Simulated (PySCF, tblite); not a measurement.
**C6H16BPS: geometry, infrared bands and NMR shifts**

Aim: predict the infrared bands and NMR shifts of C6H16BPS (`[PH3+][BH2-]SCC1CCCC1`).

Computed with tblite 0.8.0 and PySCF 2.14.0, with density-fitted response routines of our own, on a single molecule in the gas phase. Atoms count from 0, in the outputs and in this text.

## Step 1: The starting structure

25 atoms, charge 0, multiplicity 1; geometry from: force field or distance geometry start.

Bonds of the start (Å): P0–B1 1.91, B1–S2 1.88, S2–C3 1.80, C3–C4 1.50, C4–C5 1.51, C5–C6 1.50, C6–C7 1.50, C7–C8 1.50, C8–C4 1.50, P0–H9 1.40, P0–H10 1.41, P0–H11 1.41, B1–H12 1.18, B1–H13 1.20, C3–H14 1.12, C3–H15 1.14, C4–H16 1.11, C5–H17 1.10, C5–H18 1.11, C6–H19 1.10, C6–H20 1.10, C7–H21 1.10, C7–H22 1.11, C8–H23 1.12, C8–H24 1.09.

## Step 2: Optimising the geometry with GFN2-xTB

The job: settings as JSON, then the geometry in Å.

```
{"job": {"kind": "relax", "xc": "GFN2-xTB", "basis": "xTB"}, "charge": 0, "multiplicity": 1}
P      4.310900    -0.277200     0.338400
B      2.912300     0.781200    -0.416200
S      1.240400    -0.078500    -0.314600
C      0.210700     0.539200     1.026900
C     -1.234700     0.156500     0.942600
C     -1.973400     1.016800    -0.056200
C     -2.914300     0.096600    -0.769000
C     -2.138700    -1.189700    -0.819200
C     -1.484700    -1.265200     0.528200
H      5.450900     0.480900     0.640000
H      3.757200    -0.894400     1.480800
H      4.612100    -1.332400    -0.549900
H      3.180800     1.036000    -1.539200
H      2.906600     1.839700     0.143800
H      0.259300     1.658500     0.999600
H      0.625900     0.270400     2.053000
H     -1.683500     0.297100     1.953400
H     -1.284600     1.517200    -0.749900
H     -2.580000     1.736300     0.535600
H     -3.818600     0.005000    -0.143100
H     -3.188200     0.507000    -1.753900
H     -1.438300    -1.253700    -1.665200
H     -2.883200    -2.017400    -0.875900
H     -2.243500    -1.691400     1.238500
H     -0.612300    -1.914500     0.559400
```

Command:

```console
$ OMP_NUM_THREADS=1 python probes_run.py task.json out
```

One launch serves the whole session: the jobs run in the order shown.

Standard output:

```text
step      E/eV     max force
  0    -761.58907    2.718
  1    -761.91498    1.080
  2    -762.07661    0.934
  3    -762.25351    1.241
  4    -762.36199    0.906
  5    -762.40447    0.395
  6    -762.43091    0.375
  7    -762.44848    0.305
  8    -762.46669    0.397
  9    -762.48172    0.420
 10    -762.49638    0.315
 11    -762.51054    0.295
 12    -762.52145    0.236
 13    -762.52822    0.173
 14    -762.53329    0.155
 15    -762.53882    0.166
 16    -762.54587    0.214
 17    -762.55373    0.225
 18    -762.56087    0.173
 19    -762.56672    0.154
 20    -762.57174    0.167
 21    -762.57653    0.143
 22    -762.58135    0.144
 23    -762.58655    0.171
 24    -762.59242    0.200
 25    -762.59883    0.202
 26    -762.60518    0.172
 27    -762.61089    0.152
 28    -762.61615    0.225
 29    -762.62192    0.260
 30    -762.62825    0.215
 31    -762.63411    0.157
 32    -762.63894    0.142
 33    -762.64285    0.148
 34    -762.64630    0.142
 35    -762.64998    0.129
 36    -762.65436    0.141
 37    -762.65955    0.196
 38    -762.66522    0.206
 39    -762.67057    0.174
 40    -762.67512    0.125
 41    -762.67917    0.111
 42    -762.68271    0.123
 43    -762.68543    0.102
 44    -762.68742    0.090
 45    -762.68897    0.091
 46    -762.69013    0.071
 47    -762.69093    0.055
 48    -762.69151    0.054
 49    -762.69213    0.072
 50    -762.69299    0.069
 51    -762.69406    0.072
 52    -762.69501    0.072
 53    -762.69603    0.078
 54    -762.69701    0.098
 55    -762.69802    0.082
 56    -762.69903    0.063
 57    -762.69993    0.059
 58    -762.70058    0.048
 59    -762.70098    0.041
 60    -762.70125    0.038
 61    -762.70150    0.029
 62    -762.70175    0.033
 63    -762.70195    0.031
 64    -762.70210    0.026
 65    -762.70223    0.022
 66    -762.70237    0.026
 67    -762.70250    0.022
 68    -762.70265    0.026
 69    -762.70283    0.028
 70    -762.70305    0.040
 71    -762.70331    0.041
 72    -762.70359    0.034
 73    -762.70385    0.039
 74    -762.70414    0.038
 75    -762.70446    0.051
 76    -762.70479    0.048
 77    -762.70506    0.032
 78    -762.70531    0.030
 79    -762.70557    0.041
 80    -762.70587    0.043
 81    -762.70614    0.030
 82    -762.70633    0.030
 83    -762.70648    0.032
 84    -762.70668    0.042
 85    -762.70695    0.054
 86    -762.70728    0.053
 87    -762.70758    0.037
 88    -762.70782    0.035
 89    -762.70804    0.033
 90    -762.70831    0.041
 91    -762.70865    0.047
 92    -762.70899    0.038
 93    -762.70926    0.034
 94    -762.70948    0.032
 95    -762.70971    0.029
 96    -762.70997    0.034
 97    -762.71025    0.033
 98    -762.71053    0.034
 99    -762.71077    0.038
100    -762.71098    0.035
101    -762.71118    0.036
102    -762.71138    0.027
103    -762.71153    0.022
104    -762.71171    0.028
105    -762.71194    0.030
106    -762.71222    0.036
107    -762.71254    0.041
108    -762.71289    0.042
109    -762.71332    0.048
110    -762.71392    0.050
111    -762.71474    0.058
112    -762.71567    0.069
113    -762.71645    0.062
114    -762.71707    0.061
115    -762.71767    0.063
116    -762.71836    0.075
117    -762.71915    0.068
118    -762.71996    0.065
119    -762.72071    0.083
120    -762.72115    0.110
121    -762.72246    0.094
122    -762.72388    0.074
123    -762.72581    0.091
124    -762.72670    0.096
125    -762.72752    0.083
126    -762.72887    0.061
127    -762.72959    0.057
128    -762.73025    0.066
129    -762.73080    0.067
130    -762.73142    0.056
131    -762.73189    0.072
132    -762.73230    0.035
133    -762.73271    0.047
134    -762.73294    0.058
135    -762.73338    0.057
136    -762.73388    0.041
137    -762.73438    0.040
138    -762.73501    0.065
139    -762.73571    0.072
140    -762.73642    0.056
141    -762.73710    0.050
142    -762.73786    0.058
143    -762.73881    0.080
144    -762.73999    0.089
145    -762.74130    0.081
146    -762.74254    0.069
147    -762.74364    0.088
148    -762.74471    0.105
149    -762.74581    0.096
150    -762.74734    0.082
151    -762.74881    0.080
152    -762.75042    0.085
153    -762.75201    0.107
154    -762.75361    0.124
155    -762.75539    0.121
156    -762.75706    0.149
157    -762.75839    0.159
158    -762.76064    0.085
159    -762.76215    0.058
160    -762.76343    0.065
161    -762.76464    0.074
162    -762.76580    0.072
163    -762.76660    0.055
164    -762.76698    0.051
165    -762.76723    0.039
166    -762.76750    0.036
167    -762.76765    0.031
168    -762.76774    0.027
169    -762.76783    0.021
170    -762.76792    0.021
171    -762.76799    0.018
172    -762.76803    0.014
173    -762.76806    0.014
174    -762.76810    0.013
175    -762.76812    0.011
176    -762.76815    0.014
177    -762.76817    0.016
178    -762.76821    0.015
179    -762.76825    0.018
180    -762.76829    0.016
181    -762.76831    0.013
182    -762.76834    0.010
183    -762.76836    0.011
184    -762.76838    0.010
185    -762.76840    0.009
```

Relaxation path: (not every step is listed)

```csv
step,energy from step 0 (eV),largest force (eV/Å)
0,0.0000,2.7179
1,-0.3259,1.0796
2,-0.4875,0.9337
3,-0.6644,1.2414
4,-0.7729,0.9061
5,-0.8154,0.3954
6,-0.8418,0.3754
7,-0.8594,0.3055
8,-0.8776,0.3968
25,-1.0098,0.2017
42,-1.0936,0.1226
59,-1.1119,0.0408
76,-1.1157,0.0479
93,-1.1202,0.0343
110,-1.1249,0.0501
127,-1.1405,0.0566
144,-1.1509,0.0894
161,-1.1756,0.0736
178,-1.1791,0.0151
180,-1.1792,0.0157
181,-1.1792,0.0133
182,-1.1793,0.0103
183,-1.1793,0.0107
184,-1.1793,0.0102
185,-1.1793,0.0085
```

Distances of close pairs at the start and the end, largest changes first:

```csv
bond,before (Å),after (Å),change (Å)
C3–H15,1.139,1.096,-0.043
C4–C8,1.502,1.544,+0.042
B1–S2,1.883,1.919,+0.037
P0–H11,1.412,1.376,-0.036
P0–H10,1.412,1.378,-0.033
C7–C8,1.500,1.532,+0.033
C8–H23,1.123,1.091,-0.033
S2–C3,1.800,1.833,+0.032
```

The final coordinates are the input of the step that follows.

## Step 3: Vibrational analysis with GFN2-xTB

The job: settings as JSON, then the geometry in Å.

```
{"job": {"kind": "ir", "xc": "GFN2-xTB", "basis": "xTB"}, "charge": 0, "multiplicity": 1}
P      3.297353    -0.598075     0.276583
B      3.029282     1.251251    -0.199133
S      1.241377     0.848255    -0.769385
C      0.363212     1.058037     0.825272
C     -1.001631     0.381920     0.842871
C     -1.965220     0.961548    -0.202050
C     -2.873495    -0.208431    -0.560049
C     -1.890364    -1.372182    -0.631876
C     -0.941479    -1.132304     0.547245
H      4.404044    -1.244755     0.867357
H      2.347248    -1.138547     1.115948
H      3.159993    -1.441706    -0.801676
H      3.724583     1.521377    -1.114005
H      3.068852     1.966683     0.738990
H      0.258382     2.131292     0.989224
H      1.000056     0.644693     1.615818
H     -1.418965     0.538953     1.844233
H     -1.393540     1.262327    -1.080775
H     -2.510357     1.825977     0.174423
H     -3.601823    -0.377598     0.235804
H     -3.409572    -0.053420    -1.494904
H     -1.334376    -1.312732    -1.567765
H     -2.379153    -2.344143    -0.578895
H     -1.259114    -1.703191     1.420669
H      0.073773    -1.441084     0.293904
```

Standard output:

```text
mode    cm-1     km/mol
  1       7.0      0.76
  2      40.6      2.45
  3      67.1      1.64
  4     136.2      3.93
  5     157.9     13.25
  6     177.4     26.27
  7     216.7      7.70
  8     252.3      0.31
  9     296.1      2.32
 10     336.6      0.37
 11     424.1     10.40
 12     431.5     11.40
 13     500.7      2.88
 14     550.6      2.15
 15     559.7      3.65
 16     590.1      0.25
 17     639.1      0.52
 18     701.6      3.01
 19     752.5      2.23
 20     811.5      2.61
 21     852.5      0.30
 22     862.0      3.87
 23     876.9      1.11
 24     894.5      2.29
 25     911.6    188.89
 26     960.4      0.28
 27     983.0      0.38
 28    1004.7      5.02
 29    1042.9     49.41
 30    1043.5      1.46
 31    1072.6    171.99
 32    1084.3      0.78
 33    1086.8      1.32
 34    1110.4     23.16
 35    1123.0      1.83
 36    1134.9      2.64
 37    1160.1     39.07
 38    1175.1      0.50
 39    1195.7      1.87
 40    1220.6      0.01
 41    1226.0      0.82
 42    1256.1      7.42
 43    1285.8      3.41
 44    1297.8      2.86
 45    1307.4      3.32
 46    1319.3      0.60
 47    1325.4      1.01
 48    1341.5      8.74
 49    1452.0      0.76
 50    1476.0      1.56
 51    1480.6      2.02
 52    1487.2      2.16
 53    1501.0      2.50
 54    2134.1    645.42
 55    2402.5     85.84
 56    2437.7     83.44
 57    2534.9     83.58
 58    2557.9     85.35
 59    2893.3     37.83
 60    2911.9     38.45
 61    2968.4     46.49
 62    2971.0     10.31
 63    2973.6     18.52
 64    2986.5     30.16
 65    2995.2     14.75
 66    3002.4    101.54
 67    3004.7     53.98
 68    3007.1     81.48
 69    3013.5     60.87
```

The strongest bands and the atoms that carry them (share of the mass-weighted mode):

```csv
cm⁻¹,km/mol,atoms
912,188.9,"H12 45 %, H13 35 %, B1 11 %"
1073,172.0,"H11 39 %, H9 37 %, H10 13 %"
2134,645.4,H9 97 %
2402,85.8,H10 90 %
2438,83.4,H11 90 %
2535,83.6,"H13 68 %, H12 28 %"
2558,85.3,"H12 65 %, H13 25 %, B1 10 %"
3002,101.5,"H17 35 %, H21 33 %, H20 12 %"
```

## Step 4: Shielding tensors: PBE0/pcSseg-1

The job, as its differences from that of step 3:

```diff
@@ -1,2 +1,2 @@
-{"job": {"kind": "ir", "xc": "GFN2-xTB", "basis": "xTB"}, "charge": 0, "multiplicity": 1}
+{"job": {"kind": "nmr", "xc": "PBE0", "basis": "pcSseg-1"}, "charge": 0, "multiplicity": 1}
 P      3.297353    -0.598075     0.276583
```

Level: GIAO PBE0/pcSseg-1 NMR shielding, non-relativistic, gas phase.

Standard output:

```text
coarse grid: 20776 points
cycle   1  E = -1001.8674685460  dE =  9.714e-01  |g| = 4.711e-01  |ddm| = 4.408e+00
cycle   2  E = -1001.8485418548  dE =  1.893e-02  |g| = 5.560e-01  |ddm| = 1.450e+00
cycle   3  E = -1001.9387809906  dE = -9.024e-02  |g| = 5.649e-02  |ddm| = 8.174e-01
cycle   4  E = -1001.9393653154  dE = -5.843e-04  |g| = 2.475e-02  |ddm| = 9.362e-02
cycle   5  E = -1001.9395334918  dE = -1.682e-04  |g| = 7.127e-03  |ddm| = 4.153e-02
cycle   6  E = -1001.9395478421  dE = -1.435e-05  |g| = 1.325e-03  |ddm| = 1.002e-02
cycle   7  E = -1001.9395482533  dE = -4.112e-07  |g| = 4.781e-04  |ddm| = 1.910e-03
final grid: 188080 points
cycle   8  E = -1001.9983182902  dE = -7.032e-05  |g| = 1.073e-02  |ddm| = 4.612e-02
cycle   9  E = -1001.9983031327  dE =  1.516e-05  |g| = 1.328e-02  |ddm| = 2.297e-02
cycle  10  E = -1001.9983485306  dE = -4.540e-05  |g| = 1.021e-03  |ddm| = 1.354e-02
cycle  11  E = -1001.9983487962  dE = -2.655e-07  |g| = 3.081e-04  |ddm| = 1.627e-03
cycle  12  E = -1001.9983488224  dE = -2.621e-08  |g| = 8.477e-05  |ddm| = 4.638e-04
cycle  13  E = -1001.9983488241  dE = -1.776e-09  |g| = 2.009e-05  |ddm| = 1.133e-04
cycle  14  E = -1001.9983488243  dE = -1.116e-10  |g| = 4.560e-06  |ddm| = 3.503e-05
converged SCF energy = -1001.9983488243

GIAO shielding tensors (ppm)
atom      isotropic    diamagn.    paramagn.     s11        s22        s33       span
  0 P      507.394     966.653    -459.258    475.939    497.032    549.212     73.273
  1 B      135.979     195.183     -59.204    124.488    130.126    153.322     28.834
  2 S      672.309    1059.509    -387.199    537.510    642.176    837.243    299.733
  3 C      138.351     250.684    -112.333    101.825    151.986    161.242     59.417
  4 C      145.882     248.433    -102.551    125.978    152.289    159.379     33.401
  5 C      151.634     247.677     -96.043    123.671    163.191    168.040     44.368
  6 C      154.869     250.770     -95.901    129.746    165.070    169.791     40.046
  7 C      156.211     247.111     -90.900    130.383    166.054    172.196     41.813
  8 C      155.756     247.973     -92.217    125.368    166.100    175.801     50.433
  9 H       26.780      26.981      -0.202     20.781     22.041     37.517     16.735
 10 H       28.258      31.622      -3.364     22.988     28.886     32.899      9.911
 11 H       27.919      30.410      -2.491     22.965     26.430     34.362     11.397
 12 H       29.281      30.568      -1.287     24.838     27.852     35.154     10.316
 13 H       29.792      29.745       0.047     25.928     28.139     35.309      9.380
 14 H       28.355      32.074      -3.718     22.241     27.866     34.960     12.719
 15 H       30.054      33.483      -3.429     24.883     30.919     34.359      9.477
 16 H       29.375      32.955      -3.580     25.406     26.863     35.856     10.451
 17 H       29.953      31.326      -1.373     23.861     32.029     33.969     10.108
 18 H       30.030      30.597      -0.567     24.872     27.969     37.247     12.374
 19 H       30.410      30.270       0.140     25.803     27.526     37.901     12.098
 20 H       29.982      29.088       0.894     25.266     26.639     38.042     12.777
 21 H       30.223      31.010      -0.787     25.500     29.491     35.679     10.179
 22 H       30.041      29.424       0.617     24.849     27.315     37.960     13.112
 23 H       30.077      31.904      -1.826     25.212     27.747     37.273     12.061
 24 H       30.049      33.025      -2.976     24.106     29.633     36.409     12.303
```

It took 72 s on 1 thread of Arm Neoverse V1, shared host; peak memory 1.2 GiB.

The references, computed at this level on geometries of the same kind, shield at (ppm): 1H TMS 31.72, 13C TMS 186.9, 31P H3PO4 318.4, 11B BF3·OEt2 100.1, 33S CS2 504. Their shielding less the atom's gives the shift. The references are single molecules in the gas phase, so shifts against H2O, NH3, PH3, H3PO4 or CFCl3 are not on the usual liquid scales and can be off by tens of ppm. Atoms listed in one row are averaged.

```csv
atoms,environment,σ (ppm),δ (ppm),δ scaled to CDCl3
C3,sp3 CH2 bonded to S,138.4,48.6,41.1
C4,sp3 CH in a ring,145.9,41.0,38.1
"C5, C8",sp3 CH2 in a ring,153.7,33.2,30.5
"C6, C7",sp3 CH2 in a ring,155.5,31.4,28.7
"H9, H10, H11",hydrogen on a phosphorus bonded to B,27.65,4.06,–
"H14, H15",hydrogen on an sp3 CH2 bonded to S,29.20,2.51,2.47
H16,hydrogen on an sp3 CH in a ring,29.37,2.34,2.31
"H12, H13","hydrogen on a boron bonded to P, S",29.54,2.18,–
"H17, H24",hydrogen on an sp3 CH2 in a ring,30.00,1.72,1.72
"H18, H23",hydrogen on an sp3 CH2 in a ring,30.05,1.66,1.67
"H20, H21",hydrogen on an sp3 CH2 in a ring,30.10,1.61,1.63
"H19, H22",hydrogen on an sp3 CH2 in a ring,30.23,1.49,1.51
P0,"phosphorus bonded to B, 3 H",507.4,-189.0,–
B1,"boron bonded to P, S, 2 H",136.0,-35.9,–
S2,"sulfur bonded to C, B",672,-169,–
```

The scaled column applies a straight-line fit of computed shieldings to shifts measured in CDCl3, with any fitted terms for Cl, Br or S neighbours (root-mean-square error 0.16 ppm for H, 1.9 ppm for C).

Charges from the same density, by scheme (e):

```csv
atoms,Mulliken,IAO,Hirshfeld,ESP fit
P0,0.07,0.57,0.27,0.29
B1,-0.28,-0.51,-0.09,-0.03
S2,-0.23,-0.06,-0.04,-0.22
C3,-0.25,-0.32,-0.07,-0.56
C4,-0.33,-0.11,-0.03,0.23
"C5, C8",-0.16,-0.27,-0.08,-0.03
"C6, C7",-0.22,-0.26,-0.07,-0.10
```

Mayer bond orders: P0–B1 0.74, B1–S2 0.80, S2–C3 0.98, C3–C4 1.04, C4–C5 1.00, C5–C6 1.04, C6–C7 1.04, C7–C8 1.04, C8–C4 0.99.

Ring of atoms C4, C5, C6, C7, C8: NICS(0) -6.0, NICS(1) -4.3, NICS(1)zz -4.4 ppm (means of both faces).

## Step 5: Summary of results

| quantity | value |
| --- | --- |
| strongest single infrared mode (GFN2-xTB) | 2134 cm⁻¹, 645 km/mol |
| zero-point energy (GFN2-xTB) | 130.1 kcal/mol |
| 13C shifts against TMS (PBE0/pcSseg-1, means over atoms taken as alike) | 48.6, 41.0, 33.2, 31.4 ppm |
| 1H shifts against TMS (PBE0/pcSseg-1, means over atoms taken as alike) | 4.06, 2.51, 2.34, 2.18, 1.72, 1.66, 1.61, 1.49 ppm |
| 31P shifts against H3PO4 (PBE0/pcSseg-1) | -189.0 ppm |
| 11B shifts against BF3·OEt2 (PBE0/pcSseg-1) | -35.9 ppm |
| 33S shifts against CS2 (PBE0/pcSseg-1) | -169 ppm |

Over 185 steps the energy fell by 1.179 eV; of the close pairs, C3–H15 changed most, 1.139 to 1.096 Å. All 69 modes are real, so the xTB geometry is a minimum. The strongest single mode, at 2134 cm⁻¹, moves mainly H9. Unscaled tight-binding wavenumbers are off by several per cent, some by more. Its intensities can rank the bands wrongly. At PBE0/pcSseg-1: The widest tensor belongs to S2: span 300 ppm, with a paramagnetic part of -387 ppm.
